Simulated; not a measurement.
# Si3C: from a guess to a relaxed structure, part 2 of 3

The task: take a trial cell of Si3C to zero force and stress.

DFT PBE, scalar-relativistic, plane waves, PAW.

### Step 4. Rough relaxation on the coarse mesh

The input, input.yaml:

```yaml
crystal:
  lattice:
    - [2.61847683, 0.0, 0.0]
    - [-1.30923842, 2.26766746, 0.0]
    - [0.0, 0.0, 9.83560785]
  atoms:
    - { symbol: Si, position: [0.0, 0.0, 0.75] }
    - { symbol: Si, position: [0.0, 0.0, 0.25] }
    - { symbol: Si, position: [0.0, 0.0, 0.5] }
    - { symbol: C, position: [0.0, 0.0, 0.0] }
basis:
  ecutwfc: 420
kpoints:
  mp_grid: { grid: [6, 6, 2] }
hamiltonian:
  xc: pbe
scf:
  occupations: { method: gaussian, width: 0.1 }
  lower_state_search: "off"
output:
  forces: true
  stress: true
  eigenvalues: true
relax:
  adjacent_minimum: "off"
  f_tol: 0.04
  max_steps: 70
  cell: { stress_tol: 0.4 }
```

Run with:

```bash
$ dft run input.yaml --threads 1 --pin off --max-ram 2560MiB --backend cpu --events-out ev --progress --plain --runs-dir out
```

Standard output:

```text
Warning: RAYON_NUM_THREADS=1 ignored (pool sized by the plan → 1); use --threads N
Engine: dft, x86_64-unknown-linux-gnu
Pseudopotentials: kind: paw
Pseudopotential: Si, paw, valence charge 4, recommended cutoff 420 eV (normal), Si.paw
Pseudopotential: C, paw, valence charge 4, recommended cutoff 420 eV (normal), C.paw
Functional definition: PBE
  parameter kappa = 0.804
  parameter beta = 0.06672455060314922
  exchange = pbe_x(kappa = kappa, mu = beta*pi^2/3)
  correlation = pbe_c(beta = beta)
Crystal: 4 atoms, lattice volume = 58.402 Å³
Basis set: ecut = 420 eV, 1167 PW (Γ), exchange–correlation on 36×36×144 points (8 copies of the dense FFT grid, shifted against one another)
Bands: 12, of which v1, the nominal top of the filled ones, is band 8 counted from 1 (7 counted from 0)
Symmetry: 24 space group operations
Space group: P6/mmm (ITA 191), of the structure as read, at distance tolerance 3.9e-5 Å
k-points: 14 of 72
Non-local potential: Si, projectors of the file, l = 0: 2, l = 1: 2, l = 2: 2
Non-local potential: C, projectors of the file, l = 0: 2, l = 1: 2, l = 2: 1
PAW form: soft (Blöchl's): semilocal exchange-correlation on the pseudo side does not see the compensation charge
PAW one-centre angular grid: Si, 110 points (default); XC on 64 Gauss nodes
PAW one-centre angular grid: C, 110 points (default); XC on 64 Gauss nodes
Initial density: superposition of atomic densities (neutral atoms: chi_scale 0, normalization atom), corrected by the library's trained network
Initial wavefunctions: pseudopotential atomic-orbital guess
Functional: x = pbe(κ = 0.804, μ = 0.2195149727645171), c = pbe(β = 0.06672455060314922)
SCF iter   1: F=—  HF=-2152.581012 eV  |F-HF|=—  |Δ(HF+E_count)|=         —  Δρ=4.95e-3  dr2=1.24e-1  ethr=1.77e-3  ⟨swp⟩=5.9  Hψ=2466  notcnv=0  defer=2
automatic band count: the SCF goes on with 16 bands, as 12 were too few: the levels above may hold too much charge
preconditioner: auto → none  [metal: Δε(μ)=0.091 eV  Ē_g=9.716 eV  σ=0.100 eV  W_gap=0.47  n_scr=6 (ndim 8)  ℏωp=19.4 eV  f_vac=0.000  D(μ)=1.60/eV (n_scr^D=6)  sad-step TF]
SCF iter   2: F=—  HF=-2152.578822 eV  |F-HF|=—  |Δ(HF+E_count)|=   2.19e-3  Δρ=4.75e-3  dr2=1.29e-1  ethr=7.74e-4  ⟨swp⟩=1.0  Hψ=336  notcnv=0  defer=5
SCF iter   3: F=—  HF=-2152.569144 eV  |F-HF|=—  |Δ(HF+E_count)|=   9.68e-3  Δρ=1.88e-3  dr2=6.13e-3  ethr=7.74e-4  ⟨swp⟩=2.0  Hψ=266  notcnv=0  defer=5
SCF iter   4: F=—  HF=-2152.568066 eV  |F-HF|=—  |Δ(HF+E_count)|=   1.08e-3  Δρ=7.47e-4  dr2=6.54e-4  ethr=3.83e-5  ⟨swp⟩=1.6  Hψ=269  notcnv=0  defer=6
SCF iter   5: F=—  HF=-2152.568033 eV  |F-HF|=—  |Δ(HF+E_count)|=   3.23e-5  Δρ=2.27e-4  dr2=6.47e-5  ethr=4.09e-6  ⟨swp⟩=1.1  Hψ=192  notcnv=0  defer=6
SCF iter   6: F=—  HF=-2152.568009 eV  |F-HF|=—  |Δ(HF+E_count)|=   2.48e-5  Δρ=3.23e-5  dr2=1.22e-6  ethr=4.05e-7  ⟨swp⟩=1.1  Hψ=216  notcnv=0  defer=9
SCF iter   7: F=-2152.568009 eV  HF=-2152.568009 eV  |F-HF|=1.19e-8  |Δ(HF+E_count)|=   2.44e-7  Δρ=3.40e-6  dr2=1.89e-8  ethr=6.25e-10  ⟨swp⟩=7.5  Hψ=1139  notcnv=0
SCF 1 converged in 7 iterations: F = -2152.568009 eV  dr2 = 1.89e-8
relax step   1: F+E_penalty+E_count = -2152.56800878 eV  Δ(F+E_penalty+E_count) = +0.000e0 eV  max|allowed force component| = 1.975e0 eV/Å  Δτ_max = 0.0000 Å  P = -9.574 GPa  Ω = 58.402 Å³  (7 SCF iters, dr2 threshold 1.00e-7 eV, accepted)
Crystal: 4 atoms, lattice volume = 53.203 Å³
Basis set: ecut = 420 eV, 1081 PW (Γ), exchange–correlation on 36×36×144 points (8 copies of the dense FFT grid, shifted against one another)
Bands: 16, of which v1, the nominal top of the filled ones, is band 8 counted from 1 (7 counted from 0)
Initial density: handed on by an earlier stage of this run
Initial wavefunctions: those handed on with the density
SCF iter   1: F=—  HF=-2153.659547 eV  |F-HF|=—  |Δ(HF+E_count)|=         —  Δρ=2.32e-2  dr2=9.34e-1  ethr=3.10e-3  ⟨swp⟩=6.4  Hψ=1375  notcnv=0  defer=3
preconditioner: auto → none  [insulator: Δε(μ)=0.291 eV  Ē_g=10.457 eV  σ=0.100 eV  W_gap=0.51  n_scr=6 (ndim 8)  ℏωp=20.4 eV  f_vac=0.000  D(μ)=2.86/eV (n_scr^D=26)  ε∞_Penn≈4.8]
SCF iter   2: F=—  HF=-2153.595721 eV  |F-HF|=—  |Δ(HF+E_count)|=   6.38e-2  Δρ=7.81e-3  dr2=2.56e-2  ethr=3.10e-3  ⟨swp⟩=1.1  Hψ=337  notcnv=0  defer=5
SCF iter   3: F=—  HF=-2153.592018 eV  |F-HF|=—  |Δ(HF+E_count)|=   3.70e-3  Δρ=3.72e-3  dr2=3.01e-2  ethr=1.60e-4  ⟨swp⟩=2.8  Hψ=310  notcnv=0  defer=22
SCF iter   4: F=—  HF=-2153.590535 eV  |F-HF|=—  |Δ(HF+E_count)|=   1.48e-3  Δρ=6.05e-4  dr2=2.39e-4  ethr=1.60e-4  ⟨swp⟩=1.0  Hψ=182  notcnv=0  defer=22
SCF iter   5: F=—  HF=-2153.590542 eV  |F-HF|=—  |Δ(HF+E_count)|=   7.04e-6  Δρ=2.22e-4  dr2=1.02e-5  ethr=1.50e-6  ⟨swp⟩=1.8  Hψ=217  notcnv=0  defer=23
SCF iter   6: F=—  HF=-2153.590554 eV  |F-HF|=—  |Δ(HF+E_count)|=   1.13e-5  Δρ=3.04e-5  dr2=1.94e-6  ethr=6.39e-8  ⟨swp⟩=2.5  Hψ=298  notcnv=0  defer=23
SCF iter   7: F=-2153.590554 eV  HF=-2153.590554 eV  |F-HF|=9.12e-9  |Δ(HF+E_count)|=  7.87e-10  Δρ=5.84e-6  dr2=7.81e-9  ethr=2.50e-9  ⟨swp⟩=8.6  Hψ=1127  notcnv=0
SCF 2 converged in 7 iterations: F = -2153.590554 eV  dr2 = 7.81e-9
relax step   2: F+E_penalty+E_count = -2153.59055368 eV  Δ(F+E_penalty+E_count) = -1.023e0 eV  max|allowed force component| = 1.861e0 eV/Å  Δτ_max = 0.1962 Å  P = -6.970 GPa  Ω = 53.203 Å³  energy of the carried Pulay correction = +3.138e-3 eV  (7 SCF iters, dr2 threshold 4.00e-7 eV, accepted)
Crystal: 4 atoms, lattice volume = 48.717 Å³
Basis set: ecut = 420 eV, 961 PW (Γ), exchange–correlation on 36×36×144 points (8 copies of the dense FFT grid, shifted against one another)
SCF iter   1: F=—  HF=-2154.511818 eV  |F-HF|=—  |Δ(HF+E_count)|=         —  Δρ=2.87e-2  dr2=9.80e-1  ethr=3.10e-3  ⟨swp⟩=6.1  Hψ=1345  notcnv=0  defer=4
preconditioner: auto → none  [insulator: Δε(μ)=0.290 eV  Ē_g=11.396 eV  σ=0.100 eV  W_gap=0.82  n_scr=6 (ndim 8)  ℏωp=21.3 eV  f_vac=0.000  D(μ)=0.63/eV (n_scr^D=4)  ε∞_Penn≈4.5]
SCF iter   2: F=—  HF=-2154.372236 eV  |F-HF|=—  |Δ(HF+E_count)|=   1.40e-1  Δρ=9.50e-3  dr2=4.53e-2  ethr=3.10e-3  ⟨swp⟩=1.9  Hψ=365  notcnv=0  defer=22
SCF iter   3: F=—  HF=-2154.362335 eV  |F-HF|=—  |Δ(HF+E_count)|=   9.90e-3  Δρ=2.19e-3  dr2=5.50e-3  ethr=2.83e-4  ⟨swp⟩=2.8  Hψ=317  notcnv=0  defer=40
SCF iter   4: F=—  HF=-2154.361864 eV  |F-HF|=—  |Δ(HF+E_count)|=   4.71e-4  Δρ=4.65e-4  dr2=1.01e-4  ethr=3.44e-5  ⟨swp⟩=1.4  Hψ=199  notcnv=0  defer=40
SCF iter   5: F=—  HF=-2154.361851 eV  |F-HF|=—  |Δ(HF+E_count)|=   1.33e-5  Δρ=1.56e-4  dr2=8.42e-6  ethr=6.34e-7  ⟨swp⟩=2.2  Hψ=278  notcnv=0  defer=40
SCF iter   6: F=—  HF=-2154.361855 eV  |F-HF|=—  |Δ(HF+E_count)|=   3.67e-6  Δρ=2.87e-5  dr2=4.86e-7  ethr=5.26e-8  ⟨swp⟩=1.9  Hψ=283  notcnv=0  defer=40
SCF iter   7: F=-2154.361855 eV  HF=-2154.361855 eV  |F-HF|=1.87e-9  |Δ(HF+E_count)|=   7.95e-8  Δρ=3.19e-6  dr2=2.04e-9  ethr=2.50e-9  ⟨swp⟩=9.8  Hψ=1222  notcnv=0
SCF 3 converged in 7 iterations: F = -2154.361855 eV  dr2 = 2.04e-9
relax step   3: F+E_penalty+E_count = -2154.36185466 eV  Δ(F+E_penalty+E_count) = -7.713e-1 eV  max|allowed force component| = 3.762e-1 eV/Å  Δτ_max = 0.1950 Å  P = +6.038 GPa  Ω = 48.717 Å³  energy of the carried Pulay correction = +6.092e-3 eV  (7 SCF iters, dr2 threshold 4.00e-7 eV, accepted)
Crystal: 4 atoms, lattice volume = 49.083 Å³
Basis set: ecut = 420 eV, 971 PW (Γ), exchange–correlation on 36×36×144 points (8 copies of the dense FFT grid, shifted against one another)
iter 1 solved again at ethr=1.03e-3 eV; its pass at ethr=3.10e-3 eV (dr2=1.65e-1 eV) is discarded
SCF iter   1: F=—  HF=-2154.429241 eV  |F-HF|=—  |Δ(HF+E_count)|=         —  Δρ=1.49e-2  dr2=1.75e-1  ethr=1.03e-3  ⟨swp⟩=1.4  Hψ=1584  notcnv=0
preconditioner: auto → none  [insulator: Δε(μ)=0.327 eV  Ē_g=11.419 eV  σ=0.100 eV  W_gap=0.67  n_scr=6 (ndim 8)  ℏωp=21.2 eV  f_vac=0.000  D(μ)=0.43/eV (n_scr^D=2)  ε∞_Penn≈4.4]
SCF iter   2: F=—  HF=-2154.396996 eV  |F-HF|=—  |Δ(HF+E_count)|=   3.22e-2  Δρ=4.84e-3  dr2=1.40e-2  ethr=1.03e-3  ⟨swp⟩=2.0  Hψ=295  notcnv=0
SCF iter   3: F=—  HF=-2154.393683 eV  |F-HF|=—  |Δ(HF+E_count)|=   3.31e-3  Δρ=7.12e-4  dr2=1.73e-4  ethr=8.77e-5  ⟨swp⟩=1.1  Hψ=249  notcnv=0
SCF iter   4: F=—  HF=-2154.393662 eV  |F-HF|=—  |Δ(HF+E_count)|=   2.13e-5  Δρ=1.40e-4  dr2=1.18e-5  ethr=1.08e-6  ⟨swp⟩=2.4  Hψ=321  notcnv=0
iter 5 did not close the SCF: its close was put off for the readings that it lacked (scf_convergence_deferred on its scf_iter line)
SCF iter   5: F=-2154.393664 eV  HF=-2154.393664 eV  |F-HF|=2.70e-7  |Δ(HF+E_count)|=   1.56e-6  Δρ=3.90e-5  dr2=2.94e-7  ethr=7.39e-8  ⟨swp⟩=2.0  Hψ=305  notcnv=0
SCF iter   6: F=-2154.393664 eV  HF=-2154.393664 eV  |F-HF|=9.99e-9  |Δ(HF+E_count)|=   3.28e-7  Δρ=6.13e-6  dr2=2.36e-8  ethr=1.84e-9  ⟨swp⟩=3.7  Hψ=1006  notcnv=0
the search or the solves at the SCF's close seem to have found levels that the self-consistency loop had missed (the run counts 1). By its estimate they hold under 1e-12 electrons; where the run keeps them, the occupations were computed again with them
SCF 4 converged in 6 iterations: F = -2154.393664 eV  dr2 = 2.36e-8
relax step   4: F+E_penalty+E_count = -2154.39366407 eV  Δ(F+E_penalty+E_count) = -3.181e-2 eV  max|allowed force component| = 1.675e0 eV/Å  Δτ_max = 0.0646 Å  P = +9.681 GPa  Ω = 49.083 Å³  energy of the carried Pulay correction = +5.841e-3 eV  (6 SCF iters, dr2 threshold 4.00e-7 eV, accepted)
Crystal: 4 atoms, lattice volume = 50.576 Å³
Basis set: ecut = 420 eV, 1019 PW (Γ), exchange–correlation on 36×36×144 points (8 copies of the dense FFT grid, shifted against one another)
iter 1 solved again at ethr=2.75e-4 eV; its pass at ethr=3.10e-3 eV (dr2=4.41e-2 eV) is discarded
SCF iter   1: F=—  HF=-2154.541066 eV  |F-HF|=—  |Δ(HF+E_count)|=         —  Δρ=9.35e-3  dr2=4.30e-2  ethr=2.75e-4  ⟨swp⟩=1.2  Hψ=1514  notcnv=0
preconditioner: auto → none  [insulator: Δε(μ)=0.250 eV  Ē_g=11.047 eV  σ=0.100 eV  W_gap=0.66  n_scr=6 (ndim 8)  ℏωp=20.9 eV  f_vac=0.000  D(μ)=0.44/eV (n_scr^D=2)  ε∞_Penn≈4.6]
SCF iter   2: F=—  HF=-2154.530613 eV  |F-HF|=—  |Δ(HF+E_count)|=   1.05e-2  Δρ=3.39e-3  dr2=5.95e-3  ethr=2.68e-4  ⟨swp⟩=2.3  Hψ=310  notcnv=0
SCF iter   3: F=—  HF=-2154.529271 eV  |F-HF|=—  |Δ(HF+E_count)|=   1.34e-3  Δρ=4.28e-4  dr2=1.32e-4  ethr=3.72e-5  ⟨swp⟩=1.9  Hψ=312  notcnv=0
SCF iter   4: F=—  HF=-2154.529222 eV  |F-HF|=—  |Δ(HF+E_count)|=   4.89e-5  Δρ=1.39e-4  dr2=5.55e-6  ethr=8.23e-7  ⟨swp⟩=2.1  Hψ=315  notcnv=0
SCF iter   5: F=—  HF=-2154.529224 eV  |F-HF|=—  |Δ(HF+E_count)|=   2.36e-6  Δρ=2.28e-5  dr2=7.44e-7  ethr=3.47e-8  ⟨swp⟩=2.1  Hψ=338  notcnv=0
SCF iter   6: F=-2154.529224 eV  HF=-2154.529224 eV  |F-HF|=4.17e-9  |Δ(HF+E_count)|=   2.77e-8  Δρ=4.67e-6  dr2=9.87e-9  ethr=2.50e-9  ⟨swp⟩=5.7  Hψ=1029  notcnv=0
SCF 5 converged in 6 iterations: F = -2154.529224 eV  dr2 = 9.87e-9
relax step   5: F+E_penalty+E_count = -2154.52922432 eV  Δ(F+E_penalty+E_count) = -1.356e-1 eV  max|allowed force component| = 1.542e-1 eV/Å  Δτ_max = 0.0550 Å  P = +1.901 GPa  Ω = 50.576 Å³  energy of the carried Pulay correction = +4.838e-3 eV  (6 SCF iters, dr2 threshold 4.00e-7 eV, accepted)
Crystal: 4 atoms, lattice volume = 51.151 Å³
iter 1 solved again at ethr=7.64e-6 eV; its pass at ethr=3.10e-3 eV (dr2=1.22e-3 eV) is discarded
SCF iter   1: F=—  HF=-2154.534935 eV  |F-HF|=—  |Δ(HF+E_count)|=         —  Δρ=1.19e-3  dr2=1.23e-3  ethr=7.64e-6  ⟨swp⟩=2.4  Hψ=1433  notcnv=0
preconditioner: auto → none  [insulator: Δε(μ)=0.228 eV  Ē_g=10.973 eV  σ=0.100 eV  W_gap=0.66  n_scr=6 (ndim 8)  ℏωp=20.8 eV  f_vac=0.000  D(μ)=0.45/eV (n_scr^D=2)  ε∞_Penn≈4.6]
SCF iter   2: F=—  HF=-2154.534608 eV  |F-HF|=—  |Δ(HF+E_count)|=   3.27e-4  Δρ=4.41e-4  dr2=9.23e-5  ethr=7.64e-6  ⟨swp⟩=1.2  Hψ=237  notcnv=0
SCF iter   3: F=—  HF=-2154.534537 eV  |F-HF|=—  |Δ(HF+E_count)|=   7.15e-5  Δρ=1.30e-4  dr2=6.58e-6  ethr=5.77e-7  ⟨swp⟩=1.6  Hψ=275  notcnv=0
SCF iter   4: F=—  HF=-2154.534535 eV  |F-HF|=—  |Δ(HF+E_count)|=   1.48e-6  Δρ=2.44e-5  dr2=7.85e-7  ethr=4.12e-8  ⟨swp⟩=2.4  Hψ=338  notcnv=0
iter 5 did not close the SCF: its close was put off for the readings that it lacked (scf_convergence_deferred on its scf_iter line)
SCF iter   5: F=-2154.534535 eV  HF=-2154.534535 eV  |F-HF|=9.73e-9  |Δ(HF+E_count)|=   6.98e-8  Δρ=6.38e-6  dr2=1.93e-8  ethr=4.90e-9  ⟨swp⟩=1.1  Hψ=227  notcnv=0
SCF iter   6: F=-2154.534535 eV  HF=-2154.534535 eV  |F-HF|=3.32e-11  |Δ(HF+E_count)|=  7.95e-10  Δρ=1.75e-6  dr2=9.90e-10  ethr=1.21e-10  ⟨swp⟩=2.1  Hψ=708  notcnv=0
SCF 6 converged in 6 iterations: F = -2154.534535 eV  dr2 = 9.90e-10
relax step   6: F+E_penalty+E_count = -2154.53453543 eV  Δ(F+E_penalty+E_count) = -5.311e-3 eV  max|allowed force component| = 1.901e-2 eV/Å  Δτ_max = 0.0070 Å  P = +0.216 GPa  Ω = 51.151 Å³  energy of the carried Pulay correction = +4.459e-3 eV  (6 SCF iters, dr2 threshold 4.00e-7 eV, accepted)
Basis set: ecut = 420 eV, 1019 PW (Γ), exchange–correlation on 36×36×120 points (8 copies of the dense FFT grid, shifted against one another)
Initial wavefunctions: pseudopotential atomic-orbital guess (no wavefunctions were taken with the density)
iter 1 solved again at ethr=1.24e-7 eV; its pass at ethr=3.10e-3 eV (dr2=1.99e-5 eV) is discarded
SCF iter   1: F=—  HF=-2154.532510 eV  |F-HF|=—  |Δ(HF+E_count)|=         —  Δρ=1.94e-4  dr2=2.98e-6  ethr=1.24e-7  ⟨swp⟩=3.0  Hψ=1927  notcnv=0
preconditioner: auto → none  [insulator: Δε(μ)=0.225 eV  Ē_g=10.971 eV  σ=0.100 eV  W_gap=0.66  n_scr=6 (ndim 8)  ℏωp=20.8 eV  f_vac=0.000  D(μ)=0.45/eV (n_scr^D=2)  ε∞_Penn≈4.6]
SCF iter   2: F=—  HF=-2154.532379 eV  |F-HF|=—  |Δ(HF+E_count)|=   1.31e-4  Δρ=9.75e-5  dr2=5.74e-7  ethr=1.86e-8  ⟨swp⟩=2.1  Hψ=314  notcnv=0
SCF iter   3: F=—  HF=-2154.532386 eV  |F-HF|=—  |Δ(HF+E_count)|=   7.48e-6  Δρ=8.93e-6  dr2=1.71e-8  ethr=3.59e-9  ⟨swp⟩=2.0  Hψ=324  notcnv=0
iter 4 did not close the SCF: its close was put off for the readings that it lacked (scf_convergence_deferred on its scf_iter line)
SCF iter   4: F=-2154.532386 eV  HF=-2154.532386 eV  |F-HF|=1.59e-10  |Δ(HF+E_count)|=   1.65e-8  Δρ=2.00e-6  dr2=1.39e-9  ethr=1.07e-10  ⟨swp⟩=2.4  Hψ=334  notcnv=0
iter 5 did not close the SCF: its close was put off for the readings that it lacked (scf_convergence_deferred on its scf_iter line)
SCF iter   5: F=-2154.532386 eV  HF=-2154.532386 eV  |F-HF|=1.32e-11  |Δ(HF+E_count)|=  6.05e-10  Δρ=2.92e-7  dr2=1.69e-11  ethr=8.68e-12  ⟨swp⟩=2.5  Hψ=336  notcnv=0
SCF iter   6: F=-2154.532386 eV  HF=-2154.532386 eV  |F-HF|=4.55e-13  |Δ(HF+E_count)|=  1.82e-11  Δρ=5.86e-8  dr2=6.38e-13  ethr=1.00e-12  ⟨swp⟩=2.6  Hψ=652  notcnv=0
SCF 7 converged in 6 iterations: F = -2154.532386 eV  dr2 = 6.38e-13
relax step   7: F+E_penalty+E_count = -2154.53238643 eV  Δ(F+E_penalty+E_count) = +2.149e-3 eV  max|allowed force component| = 1.939e-2 eV/Å  Δτ_max = 0.0000 Å  P = +0.142 GPa  Ω = 51.151 Å³  stress off target by 1.48e-1 GPa  SCF on the basis re-selected at this cell (its energy is not comparable with the rows above)  (6 SCF iters)
basis re-selected at this cell: Δ(F+E_penalty+E_count) = +2.149e-3 eV, ΔP = -0.074 GPa vs the last step (what re-selecting the basis moved, of the pressure what is left beyond the Pulay correction that the steps carried, after the strain that the cell walked since its last selection, with what the two solves' SCF thresholds leave and, on support functions, any second-order correction that the steps lacked; it is no measure of the basis error at this ecutwfc). The dense FFT grid was sized anew with the basis: this SCF ran on 18×18×60 points, the steps before it on 18×18×72, so part of this shift can come from that change (see relax.cell in the input reference). This SCF's stress stands 1.48e-1 GPa from its target on what of the cell is left free (relax.cell.stress_tol is 4.00e-1 GPa) and its largest allowed force component is 1.94e-2 eV/Å (relax.f_tol is 4.00e-2 eV/Å): within both
SCF converged after 6 iterations
Free energy (F): -2154.532386 eV
Harris-Foulkes:  -2154.532386 eV  (|F-HF|=4.55e-13)
Internal energy: -2154.530126 eV  (E = F + TS)
E sigma→0 (E₀):  -2154.531256 eV
Entropy (-TS):   -0.002260 eV (-0.565 meV/atom)
Fermi energy:    10.023004 eV
--- Per-component energies (eV) ---
  E_band       = 65.090501
  E_kinetic    = 209.186575
  E_local      = -135.774912  (includes V_loc(G=0)·N_el)
  E_nonlocal   = 103.370984
  E_hartree    = 50.987508
  E_xc         = -214.847210
  E_vxc        = -201.573034  (∫ρ·V_xc dr)
  E_paw        = -1635.771442  (= ΣΔE_a)
  E_vpaw       = -12.094155  (= ΣTr[D̂ρ^β])
  E_aug_tail   = 0.000023  (compensation charges beyond the density's cutoff)
  E_ewald      = -531.681652
  E_smearing   = -0.002260  (= −TS)
  E_closure    = 0.000000  (closes the sum)
  Σ components = -2154.532386   (vs F -2154.532386, Δ=0.00e0)
--- Forces (eV/Å), atoms counted from 1 ---
  atom   1  Si    -0.00000000     0.00000000    -0.01938520
  atom   2  Si     0.00000000    -0.00000000     0.01938520
  atom   3  Si    -0.00000000    -0.00000000     0.00000000
  atom   4  C     -0.00000000     0.00000000     0.00000000
  max |Σ_I F_I| component: 3.47e-18 eV/Å
--- Stress (GPa, compression-positive) ---
        0.148420       0.000000      -0.000000
        0.000000       0.148420       0.000000
       -0.000000       0.000000       0.129546
  P = ⅓ Tr σ = 0.1421 GPa (1.421 kbar)
--- Band table (eV; the first three rows and the last of 14) ---
  k-point 0: bands = ["-5.1537", "-3.0165", "-2.9294", "1.5718", "2.8437", "9.2137", "11.5675", "13.7378", "13.7378", "18.9569", "21.7477", "21.7477", "22.1111", "22.3839", "22.3839", "22.9014"]
  k-point 1: bands = ["-5.0566", "-3.8585", "-1.4454", "-0.2291", "5.2007", "6.6704", "13.7375", "13.7375", "14.1062", "16.6308", "21.5440", "21.5440", "22.9967", "22.9967", "23.1835", "23.1835"]
  k-point 2: bands = ["-4.4379", "-2.2466", "-2.1481", "2.2854", "3.5096", "9.5904", "11.2129", "12.2575", "13.1269", "15.9613", "16.5192", "18.6594", "18.9693", "19.3723", "19.6520", "20.8619"]
  k-point 13: bands = ["0.5346", "4.3077", "5.3381", "5.3381", "5.8630", "5.8630", "6.2145", "7.6447", "8.0696", "8.0696", "9.5568", "9.5568", "12.6801", "14.9562", "16.6429", "16.6429"]
--- Relaxed structure (6 steps of the walk, 6 accepted, 1 SCFs on fresh bases) ---
  F+E_penalty+E_count = -2154.53238643 eV   max|allowed force component| = 1.939e-2 eV/Å   (the final SCF, on the basis selected at the relaxed cell)
  cell:  # Å, volume = 51.1509 Å³
    - [2.5812866247951973, 2.8457508202464766e-9, 5.472358500387768e-18]
    - [-1.2906433148620913, 2.235459790098756, -2.7361792554186454e-18]
    - [2.055545099218358e-17, -3.3851194746143117e-32, 8.864420664296691]
  atoms:
    - { symbol: Si, position: [-2.7831935268051978e-18, 3.543017989667245e-27, 0.7900434933204672] }
    - { symbol: Si, position: [2.783193526805196e-18, -3.543017981787997e-27, 0.2099565066795329] }
    - { symbol: Si, position: [0.0, 4.0502094076188667e-36, 0.5000000000000001] }
    - { symbol: C, position: [1.2716973225380172e-34, -1.1929458011022654e-35, 3.527435217899232e-19] }
```

Wall time 14 s (1 thread of Intel Xeon at 2.50GHz (Skylake/Cascade Lake), shared host); peak memory 0.33 GiB.

Relaxation path:

| step | energy from step 1 (eV/cell) | largest force component (eV/Å) | pressure (GPa) | volume (Å³) |
| --- | --- | --- | --- | --- |
| 1 | 0.0000 | 1.9753 | -9.57 | 58.40 |
| 2 | -1.0225 | 1.8609 | -6.97 | 53.20 |
| 3 | -1.7938 | 0.3762 | 6.04 | 48.72 |
| 4 | -1.8257 | 1.6752 | 9.68 | 49.08 |
| 5 | -1.9612 | 0.1542 | 1.90 | 50.58 |
| 6 | -1.9665 | 0.0190 | 0.22 | 51.15 |
| 7 | -1.9644 | 0.0194 | 0.14 | 51.15 |

Step 1 is the start. Step 7 repeats the geometry before it on a plane-wave basis chosen anew for that cell, so its energy need not be comparable with the rows above.

|  | before | after | change |
| --- | --- | --- | --- |
| a (Å) | 2.618 | 2.581 | -1.4 % |
| b (Å) | 2.618 | 2.581 | -1.4 % |
| c (Å) | 9.836 | 8.864 | -9.9 % |
| volume (Å³/atom) | 14.60 | 12.79 | -12.4 % |
| shortest distance (Å) | 2.459 | 1.861 | -24.3 % |
| space group (0.01 Å) | P6/mmm | P6/mmm | same |

The run keeps the 24 symmetry operations of the start, so it could not have lowered the symmetry.

### Step 5. Spin check on a coarse mesh

The input, input.yaml:

```yaml
crystal:
  lattice:
    - [2.5812866248, 0.0, 0.0]
    - [-1.2906433124, 2.2354597915, 0.0]
    - [0.0, 0.0, 8.8644206643]
  atoms:
    - { symbol: Si, position: [0.0, 0.0, 0.7900434933] }
    - { symbol: Si, position: [0.0, 0.0, 0.2099565067] }
    - { symbol: Si, position: [0.0, 0.0, 0.5] }
    - { symbol: C, position: [0.0, 0.0, 0.0], spin: 1.0 }
basis:
  ecutwfc: 420
kpoints:
  mp_grid: { grid: [6, 6, 2] }
hamiltonian:
  xc: pbe
scf:
  occupations: { method: gaussian, width: 0.1 }
  lower_state_search: "off"
output:
  forces: true
  stress: true
  eigenvalues: true
  populations: true
magnetization:
  spin_polarized: true
```

Run with:

```bash
$ dft run input.yaml --threads 1 --pin off --max-ram 2560MiB --backend cpu --events-out ev --progress --plain --runs-dir out
```

Standard output, cut to the lines that bear on the results:

```text
[...]
SCF converged after 17 iterations
Magnetization: 0.0000 μB (8.0000 up, 8.0000 down)
Absolute magnetization: 0.0000 μB (∫|ρ↑−ρ↓|, with the PAW one-centre terms)
Spin contamination: 0.0000 ħ² per cell (⟨S²⟩ above its minimum at these occupations)
[...]
  P = ⅓ Tr σ = 0.1421 GPa (1.421 kbar)
--- Band table (eV; the first three rows and the last of 28) ---
  k-point 0 ↑: bands = ["-5.1537", "-3.0165", "-2.9294", "1.5718", "2.8437", "9.2137", "11.5675", "13.7378", "13.7378", "18.9569", "21.7477", "21.7477", "22.1111"]
[...]
--- Löwdin populations: 4 sites ---
  site symbol       q [e]    m [muB]
     0     Si      3.6463     0.0000
     1     Si      3.6463     0.0000
     2     Si      3.9757    -0.0000
     3      C      4.4639     0.0000
  spilling = 0.016739 (of n_electrons = 16.000000)
```

Wall time 5.3 s (1 thread of Intel Xeon at 2.50GHz (Skylake/Cascade Lake), shared host); peak memory 0.31 GiB.

Site by site:

| atom | Löwdin electrons |
| --- | --- |
| Si1 | 3.65 |
| Si2 | 3.65 |
| Si3 | 3.98 |
| C4 | 4.46 |

The Löwdin counts miss 0.27 of the 16 electrons, which the atomic orbitals do not span, so they are no charges.

The same cell is solved with trial moments on C. The largest site moment that stays is 0.00 μB and the cell's total 0.00 μB. The workflow keeps spin only above 0.25 μB on a site, so the next run goes without spin.

(Continued in part 3 of 3.)
